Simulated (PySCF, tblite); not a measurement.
# C₄H₅BCl₂: geometry, infrared bands and NMR shifts

Aim: predict the infrared bands and NMR shifts of C₄H₅BCl₂ (`CCC#CB(Cl)Cl`).

Programs: tblite 0.8.0 and PySCF 2.14.0, with density-fitted response routines of our own. Each step states its level of theory. These are calculated values for one molecule in the gas phase, unless marked as measured. Atoms count from 0, in the outputs and in this text.

### 1 The molecule as given

12 atoms, charge 0, multiplicity 1; geometry from: force field or distance geometry start.

Bonds of the start (Å): C0–C1 1.50, C1–C2 1.48, C2–C3 1.22, C3–B4 1.54, B4–Cl5 1.84, B4–Cl6 1.85, C0–H7 1.14, C0–H8 1.09, C0–H9 1.12, C1–H10 1.12, C1–H11 1.12.

### 2 Geometry optimisation with GFN2-xTB

Job settings and geometry (Å):

```
{"job": {"kind": "relax", "xc": "GFN2-xTB", "basis": "xTB"}, "charge": 0, "multiplicity": 1}
C     -1.976300     0.326000     0.073000
C     -1.089000    -0.825700     0.423000
C      0.319700    -0.398800     0.321600
C      1.472100    -0.018200     0.225000
B      2.938400     0.438000     0.107200
Cl     3.193600     2.171000    -0.470500
Cl     4.311000    -0.763800    -0.202500
H     -1.943600     1.069800     0.932400
H     -1.560000     0.839300    -0.790800
H     -3.038400     0.017300    -0.068200
H     -1.285900    -1.691100    -0.267600
H     -1.340300    -1.164500     1.456000
```

The run is started by

```sh
> OMP_NUM_THREADS=1 python probes_run.py task.json out
```

One launch serves the whole session: the jobs run in the order shown.

**Question.** This job is followed by: GFN2-xTB harmonic vibrations, gas phase; GIAO PBE0/pcSseg-1 NMR shielding, non-relativistic, gas phase. Predict these results of the whole session: strongest single infrared mode (GFN2-xTB); zero-point energy (GFN2-xTB); ¹³C shifts against TMS (PBE0/pcSseg-1); ¹H shifts against TMS (PBE0/pcSseg-1, means over atoms taken as alike); ¹¹B shifts against BF3·OEt2 (PBE0/pcSseg-1); ³⁵Cl shifts against HCl (PBE0/pcSseg-1, means over atoms taken as alike).

The runs gave:

| quantity | value |
| --- | --- |
| strongest single infrared mode (GFN2-xTB) | 2300 cm⁻¹, 420 km/mol |
| zero-point energy (GFN2-xTB) | 50.4 kcal/mol |
| ¹³C shifts against TMS (PBE0/pcSseg-1) | 131.2, 92.3, 17.1, 16.0 ppm |
| ¹H shifts against TMS (PBE0/pcSseg-1, means over atoms taken as alike) | 2.58, 1.28 ppm |
| ¹¹B shifts against BF3·OEt2 (PBE0/pcSseg-1) | 41.5 ppm |
| ³⁵Cl shifts against HCl (PBE0/pcSseg-1, means over atoms taken as alike) | 280 ppm |

In words: Over 51 steps the energy fell by 0.569 eV; of the close pairs, B4–Cl6 changed most, 1.850 to 1.726 Å. All 30 modes are real, so the xTB geometry is a minimum. The strongest single mode, at 2300 cm⁻¹, moves mainly C2 and C3. GFN2-xTB is a fitted tight-binding method: band positions and strengths are rough. Its intensities can rank the bands wrongly. At PBE0/pcSseg-1: Shielding is most anisotropic at Cl5, Cl6 (span 541 ppm, paramagnetic term -477 ppm).

Wall time with 12 atoms in the input: PBE0/pcSseg-1 NMR shielding in PySCF, 17 s, on one thread of Arm Neoverse V1. The hosts were shared, so the times are rough.
